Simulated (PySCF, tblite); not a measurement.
# C2H10AlNSe: geometry, infrared bands and NMR shifts

Wanted: the infrared bands and NMR shifts of C2H10AlNSe (`C[Se][CH2][AlH2-][NH3+]`), by calculation.

Computed with tblite 0.8.0 and PySCF 2.14.0, with density-fitted response routines of our own, on a single molecule in the gas phase. Atoms count from 0, in the outputs and in this text.

## Step 1: Starting geometry

15 atoms, charge 0, multiplicity 1; geometry from: force field or distance geometry start.

Bonds of the start (Å): C0–Se1 1.94, Se1–C2 1.90, C2–Al3 2.00, Al3–N4 1.91, C0–H5 1.11, C0–H6 1.11, C0–H7 1.11, C2–H8 1.12, C2–H9 1.09, Al3–H10 1.59, Al3–H11 1.62, N4–H12 1.04, N4–H13 1.04, N4–H14 1.06.

## Step 2: Geometry optimisation with GFN2-xTB

What the job is given:

```
{"job": {"kind": "relax", "xc": "GFN2-xTB", "basis": "xTB"}, "charge": 0, "multiplicity": 1}
C      3.342300    -0.066900     0.142900
Se     1.485400    -0.147400     0.682400
C      0.240600     0.426400    -0.631500
Al    -1.397400    -0.706200    -0.471700
N     -2.944500     0.375600    -0.179500
H      3.932000     0.042400     1.079000
H      3.696000    -1.012900    -0.325700
H      3.561600     0.758600    -0.563600
H     -0.117400     1.461700    -0.392600
H      0.612200     0.469100    -1.655900
H     -1.578800    -1.733800    -1.665200
H     -1.248800    -1.599500     0.868500
H     -3.565200    -0.090600     0.518000
H     -3.435800     0.520600    -1.086600
H     -2.586800     1.310800     0.154100
```

On the command line:

```sh
$ OMP_NUM_THREADS=1 python probes_run.py task.json out
```

One launch serves the whole session: the jobs run in the order shown.

Standard output:

```text
step      E/eV     max force
  0    -448.86467    2.982
  1    -449.13428    2.161
  2    -449.34455    0.866
  3    -449.40892    0.701
  4    -449.46883    0.618
  5    -449.49456    0.481
  6    -449.51997    0.346
  7    -449.53449    0.225
  8    -449.54332    0.241
  9    -449.55267    0.281
 10    -449.56831    0.292
 11    -449.58616    0.304
 12    -449.60125    0.353
 13    -449.61358    0.332
 14    -449.62582    0.262
 15    -449.63685    0.282
 16    -449.64629    0.219
 17    -449.65285    0.196
 18    -449.65783    0.199
 19    -449.66359    0.177
 20    -449.67020    0.221
 21    -449.67629    0.228
 22    -449.68140    0.201
 23    -449.68534    0.157
 24    -449.68807    0.131
 25    -449.68988    0.137
 26    -449.69103    0.097
 27    -449.69191    0.081
 28    -449.69275    0.083
 29    -449.69368    0.093
 30    -449.69484    0.116
 31    -449.69635    0.160
 32    -449.69805    0.166
 33    -449.69964    0.107
 34    -449.70107    0.105
 35    -449.70273    0.124
 36    -449.70506    0.163
 37    -449.70786    0.177
 38    -449.71020    0.114
 39    -449.71213    0.125
 40    -449.71438    0.170
 41    -449.71703    0.187
 42    -449.71996    0.192
 43    -449.72257    0.136
 44    -449.72464    0.151
 45    -449.72595    0.222
 46    -449.72838    0.170
 47    -449.73166    0.137
 48    -449.73532    0.142
 49    -449.73794    0.150
 50    -449.74020    0.174
 51    -449.74366    0.155
 52    -449.74737    0.190
 53    -449.75066    0.168
 54    -449.75417    0.159
 55    -449.75734    0.135
 56    -449.76062    0.135
 57    -449.76266    0.124
 58    -449.76428    0.097
 59    -449.76568    0.110
 60    -449.76763    0.105
 61    -449.77022    0.134
 62    -449.77278    0.137
 63    -449.77501    0.098
 64    -449.77686    0.086
 65    -449.77790    0.079
 66    -449.77857    0.071
 67    -449.77909    0.045
 68    -449.77976    0.045
 69    -449.78014    0.057
 70    -449.78077    0.063
 71    -449.78139    0.066
 72    -449.78208    0.053
 73    -449.78254    0.037
 74    -449.78283    0.040
 75    -449.78306    0.043
 76    -449.78333    0.038
 77    -449.78366    0.042
 78    -449.78401    0.051
 79    -449.78433    0.049
 80    -449.78467    0.050
 81    -449.78502    0.042
 82    -449.78529    0.042
 83    -449.78543    0.030
 84    -449.78552    0.029
 85    -449.78560    0.023
 86    -449.78582    0.037
 87    -449.78606    0.046
 88    -449.78660    0.062
 89    -449.78735    0.090
 90    -449.78860    0.105
 91    -449.79022    0.095
 92    -449.79172    0.090
 93    -449.79255    0.073
 94    -449.79310    0.065
 95    -449.79369    0.084
 96    -449.79449    0.063
 97    -449.79597    0.105
 98    -449.79677    0.056
 99    -449.79797    0.076
100    -449.79921    0.108
101    -449.80051    0.091
102    -449.80126    0.159
103    -449.80221    0.085
104    -449.80273    0.083
105    -449.80344    0.095
106    -449.80398    0.080
107    -449.80483    0.079
108    -449.80588    0.073
109    -449.80665    0.065
110    -449.80738    0.077
111    -449.80810    0.136
112    -449.80831    0.123
113    -449.80927    0.061
114    -449.80976    0.065
115    -449.81091    0.092
116    -449.81189    0.082
117    -449.81269    0.066
118    -449.81358    0.058
119    -449.81440    0.048
120    -449.81510    0.049
121    -449.81563    0.088
122    -449.81630    0.046
123    -449.81699    0.051
124    -449.81754    0.070
125    -449.81783    0.061
126    -449.81801    0.037
127    -449.81806    0.031
128    -449.81811    0.023
129    -449.81820    0.019
130    -449.81830    0.027
131    -449.81842    0.029
132    -449.81854    0.025
133    -449.81869    0.024
134    -449.81885    0.022
135    -449.81898    0.024
136    -449.81907    0.018
137    -449.81915    0.017
138    -449.81923    0.019
139    -449.81930    0.022
140    -449.81935    0.030
141    -449.81944    0.031
142    -449.81959    0.036
143    -449.82009    0.057
144    -449.81597    0.364
145    -449.82095    0.098
146    -449.82179    0.094
147    -449.82202    0.406
148    -449.82501    0.088
149    -449.82729    0.114
150    -449.82832    0.493
151    -449.83311    0.211
152    -449.83571    0.228
153    -449.82844    0.647
154    -449.84054    0.209
155    -449.84269    0.233
156    -449.84705    0.479
157    -449.85122    0.280
158    -449.85653    0.155
159    -449.86296    0.180
160    -449.86489    0.344
161    -449.86914    0.161
162    -449.87180    0.213
163    -449.87639    0.177
164    -449.87860    0.192
165    -449.88157    0.131
166    -449.88341    0.326
167    -449.88638    0.215
168    -449.88960    0.123
169    -449.89290    0.158
170    -449.89626    0.163
171    -449.89838    0.138
172    -449.89973    0.074
173    -449.90052    0.081
174    -449.90130    0.059
175    -449.90205    0.058
176    -449.90279    0.067
177    -449.90350    0.062
178    -449.90411    0.044
179    -449.90433    0.035
180    -449.90451    0.038
181    -449.90465    0.028
182    -449.90479    0.028
183    -449.90494    0.030
184    -449.90504    0.035
185    -449.90515    0.035
186    -449.90526    0.035
187    -449.90538    0.030
188    -449.90553    0.045
189    -449.90570    0.053
190    -449.90589    0.050
191    -449.90608    0.035
192    -449.90630    0.041
193    -449.90653    0.058
194    -449.90681    0.067
195    -449.90716    0.062
196    -449.90758    0.045
197    -449.90802    0.046
198    -449.90842    0.054
199    -449.90874    0.051
200    -449.90897    0.030
201    -449.90881    0.099
202    -449.90920    0.025
203    -449.90927    0.022
204    -449.90941    0.018
205    -449.90944    0.016
206    -449.90951    0.014
207    -449.90954    0.014
208    -449.90957    0.011
209    -449.90960    0.011
210    -449.90962    0.011
211    -449.90964    0.011
212    -449.90966    0.010
```

The steps of the relaxation: (not every step is listed)

```tsv
step	energy from step 0 (eV)	largest force (eV/Å)
0	0.0000	2.9817
1	-0.2696	2.1607
2	-0.4799	0.8664
3	-0.5443	0.7007
4	-0.6042	0.6177
5	-0.6299	0.4809
6	-0.6553	0.3458
7	-0.6698	0.2249
8	-0.6787	0.2408
27	-0.8272	0.0809
46	-0.8637	0.1702
65	-0.9132	0.0790
84	-0.9209	0.0291
103	-0.9375	0.0850
122	-0.9516	0.0462
141	-0.9548	0.0306
160	-1.0002	0.3443
179	-1.0397	0.0347
198	-1.0437	0.0542
207	-1.0449	0.0136
208	-1.0449	0.0114
209	-1.0449	0.0110
210	-1.0450	0.0112
211	-1.0450	0.0112
212	-1.0450	0.0099
```

Close pairs (by a distance rule), those that changed most:

```tsv
bond	before (Å)	after (Å)	change (Å)
Se1–Al3	3.155	2.655	-0.500
Al3–N4	1.910	2.052	+0.141
Se1–C2	1.899	1.999	+0.100
Al3–H11	1.617	1.563	-0.054
N4–H14	1.055	1.018	-0.038
N4–H12	1.044	1.015	-0.028
N4–H13	1.042	1.017	-0.025
C0–H5	1.112	1.088	-0.024
```

The end geometry stands in the next job.

## Step 3: Vibrational analysis with GFN2-xTB

What the job is given:

```
{"job": {"kind": "ir", "xc": "GFN2-xTB", "basis": "xTB"}, "charge": 0, "multiplicity": 1}
C      2.586767    -0.520768    -0.386387
Se     1.629738     0.279799     1.110345
C      0.269493     1.257221     0.019455
Al    -0.757397    -0.463539     0.216838
N     -2.505739    -0.027596    -0.763932
H      3.313882    -1.225144     0.011088
H      1.864437    -1.034712    -1.019979
H      3.096226     0.262993    -0.944707
H     -0.081093     2.042530     0.706563
H      0.839807     1.761892    -0.767667
H     -0.351538    -1.724060    -0.614077
H     -1.415715    -0.643529     1.623242
H     -3.067447    -0.862722    -0.631126
H     -2.434101     0.154297    -1.762106
H     -2.991734     0.751328    -0.325117
```

Standard output:

```text
mode    cm-1     km/mol
  1      61.8     16.41
  2     102.8      6.29
  3     115.5      8.19
  4     129.9      0.93
  5     136.8      7.17
  6     170.3      2.36
  7     195.0      0.72
  8     231.2      4.76
  9     319.5      6.89
 10     347.2     31.35
 11     379.0     29.00
 12     504.4     33.28
 13     529.5    172.52
 14     551.2      5.20
 15     572.0     44.34
 16     588.5     41.23
 17     663.9    577.89
 18     775.4    467.27
 19     854.0     14.59
 20     875.8     16.70
 21     953.1     23.14
 22    1022.9      7.12
 23    1209.1    297.99
 24    1273.6      6.70
 25    1393.9      7.70
 26    1422.6      4.90
 27    1434.2      2.58
 28    1483.0     40.42
 29    1491.5     33.97
 30    1688.0    373.68
 31    1695.8    178.60
 32    2852.3     36.95
 33    2898.6     32.67
 34    2971.4      3.12
 35    2989.5     14.34
 36    3017.0     12.80
 37    3370.9     32.85
 38    3381.0     10.75
 39    3406.2     13.07
```

Which atoms move in the most intense modes:

```tsv
cm⁻¹	km/mol	atoms
530	172.5	H10 25 %, C2 13 %, H11 13 %, Al3 12 %
572	44.3	C0 66 %, Se1 14 %
588	41.2	C2 51 %, Al3 16 %, H10 16 %
664	577.9	H11 49 %, H10 37 %
775	467.3	H10 45 %, H11 37 %, Al3 12 %
1209	298.0	H14 28 %, H12 28 %, H13 28 %, N4 16 %
1688	373.7	H10 89 %
1696	178.6	H11 90 %
```

## Step 4: Nuclear shieldings: PBE0/pcSseg-1

Settings changed since step 3:

```diff
@@ -1,2 +1,2 @@
-{"job": {"kind": "ir", "xc": "GFN2-xTB", "basis": "xTB"}, "charge": 0, "multiplicity": 1}
+{"job": {"kind": "nmr", "xc": "PBE0", "basis": "pcSseg-1"}, "charge": 0, "multiplicity": 1}
 C      2.586767    -0.520768    -0.386387
```

With the program's defaults for keys left out, this is: GIAO PBE0/pcSseg-1 NMR shielding, non-relativistic, gas phase.

Standard output:

```text
coarse grid: 53888 points
cycle   1  E = -2780.0715211505  dE = -8.811e-01  |g| = 7.777e-01  |ddm| = 3.451e+00
cycle   2  E = -2780.0629217389  dE =  8.599e-03  |g| = 6.273e-01  |ddm| = 8.499e-01
cycle   3  E = -2780.1182147960  dE = -5.529e-02  |g| = 1.943e-01  |ddm| = 6.053e-01
cycle   4  E = -2780.1278016667  dE = -9.587e-03  |g| = 3.781e-02  |ddm| = 2.211e-01
cycle   5  E = -2780.1281814408  dE = -3.798e-04  |g| = 1.101e-02  |ddm| = 4.441e-02
cycle   6  E = -2780.1282104130  dE = -2.897e-05  |g| = 1.905e-03  |ddm| = 9.896e-03
cycle   7  E = -2780.1282113267  dE = -9.136e-07  |g| = 5.248e-04  |ddm| = 2.539e-03
final grid: 112096 points
cycle   8  E = -2780.1282323333  dE = -3.904e-08  |g| = 6.343e-04  |ddm| = 2.173e-03
cycle   9  E = -2780.1282322431  dE =  9.025e-08  |g| = 8.604e-04  |ddm| = 1.463e-03
cycle  10  E = -2780.1282324394  dE = -1.963e-07  |g| = 7.318e-05  |ddm| = 8.075e-04
cycle  11  E = -2780.1282324409  dE = -1.444e-09  |g| = 1.377e-05  |ddm| = 9.356e-05
cycle  12  E = -2780.1282324409  dE = -4.184e-11  |g| = 4.715e-06  |ddm| = 1.655e-05
converged SCF energy = -2780.1282324409

GIAO shielding tensors (ppm)
atom      isotropic    diamagn.    paramagn.     s11        s22        s33       span
  0 C      165.766     248.461     -82.696    146.435    161.087    189.775     43.341
  1 Se    1940.792    3001.539   -1060.747   1509.247   1847.215   2465.914    956.667
  2 C      183.641     252.496     -68.855    142.784    201.937    206.202     63.418
  3 Al     487.805     794.362    -306.557    402.074    471.572    589.770    187.696
  4 N      222.269     316.992     -94.723    215.809    222.953    228.046     12.237
  5 H       30.010      28.946       1.064     24.120     26.265     39.644     15.524
  6 H       29.583      30.709      -1.126     23.032     29.349     36.368     13.336
  7 H       29.841      29.516       0.325     23.676     26.914     38.933     15.258
  8 H       31.038      31.673      -0.635     24.731     27.774     40.609     15.878
  9 H       30.836      32.052      -1.216     24.009     29.149     39.351     15.341
 10 H       28.186      30.523      -2.337     23.543     28.499     32.517      8.974
 11 H       27.959      30.326      -2.367     23.249     27.354     33.275     10.026
 12 H       30.098      28.204       1.894     24.715     25.807     39.772     15.057
 13 H       29.781      29.253       0.529     24.268     26.153     38.923     14.655
 14 H       29.698      29.027       0.671     24.157     26.493     38.445     14.289
```

Run time: 22 s. Hardware: 1 thread of Arm Neoverse V1, shared host; peak memory 0.82 GiB.

Shifts follow as δ = σ(reference) − σ, with reference shieldings (ppm) from runs at the same level and on the same kind of geometry: 1H TMS 31.72, 13C TMS 186.9, 15N NH3 267.7, 77Se Me2Se 1758, 27Al AlH4- 490.0. The references are single molecules in the gas phase, so shifts against H2O, NH3, PH3, H3PO4 or CFCl3 are not on the usual liquid scales and can be off by tens of ppm. Shifts against hydride references such as AlH4− lie on their own scale. Atoms listed in one row are averaged.

```tsv
atoms	environment	σ (ppm)	δ (ppm)
C0	methyl carbon bonded to Se	165.8	21.2
C2	sp3 CH2 bonded to Al and Se	183.6	3.3
H10, H11		28.07	3.64
H5, H6, H7	hydrogen on a methyl carbon bonded to Se	29.81	1.91
H12, H13, H14	hydrogen on a donor nitrogen of a Lewis adduct	29.86	1.86
H8, H9	hydrogen on an sp3 CH2 bonded to Al and Se	30.94	0.78
Se1		1941	-182
Al3		487.8	2.2
N4	donor nitrogen of a Lewis adduct	222.3	45.5
```

Charges from the same density, by scheme (e):

```tsv
atoms	Mulliken	IAO	Hirshfeld	ESP fit
C0	-0.33	-0.53	-0.13	-0.54
Se1	-0.22	0.22	0.08	-0.08
C2	-0.61	-0.72	-0.25	-0.58
Al3	0.75	0.52	0.25	0.65
N4	-0.47	-0.62	-0.17	-0.63
```

Mayer bond orders: C0–Se1 1.01, Se1–C2 0.96, C2–Al3 0.68, Al3–N4 0.34.

## Step 5: What came out

| quantity | value |
| --- | --- |
| strongest single infrared mode (GFN2-xTB) | 664 cm⁻¹, 578 km/mol |
| zero-point energy (GFN2-xTB) | 68.7 kcal/mol |
| 13C shifts against TMS (PBE0/pcSseg-1) | 21.2, 3.3 ppm |
| 1H shifts against TMS (PBE0/pcSseg-1, means over atoms taken as alike) | 3.64, 1.91, 1.86, 0.78 ppm |
| 77Se shifts against Me2Se (PBE0/pcSseg-1) | -182 ppm |
| 27Al shifts against AlH4- (PBE0/pcSseg-1) | 2.2 ppm |
| 15N shifts against NH3 (PBE0/pcSseg-1) | 45.5 ppm |

Over 212 steps the energy fell by 1.045 eV; of the close pairs, Se1–Al3 changed most, 3.155 to 2.655 Å. No mode is imaginary among the 39: a minimum at this level. The strongest single mode, at 664 cm⁻¹, moves mainly H11 and H10. Unscaled tight-binding wavenumbers are off by several per cent, some by more. Its intensities can rank the bands wrongly. At PBE0/pcSseg-1: The largest span, 957 ppm, is at Se1, where the paramagnetic term is -1061 ppm. Spin-orbit coupling is left out, which matters for shieldings and couplings at and beside the heavy atoms.
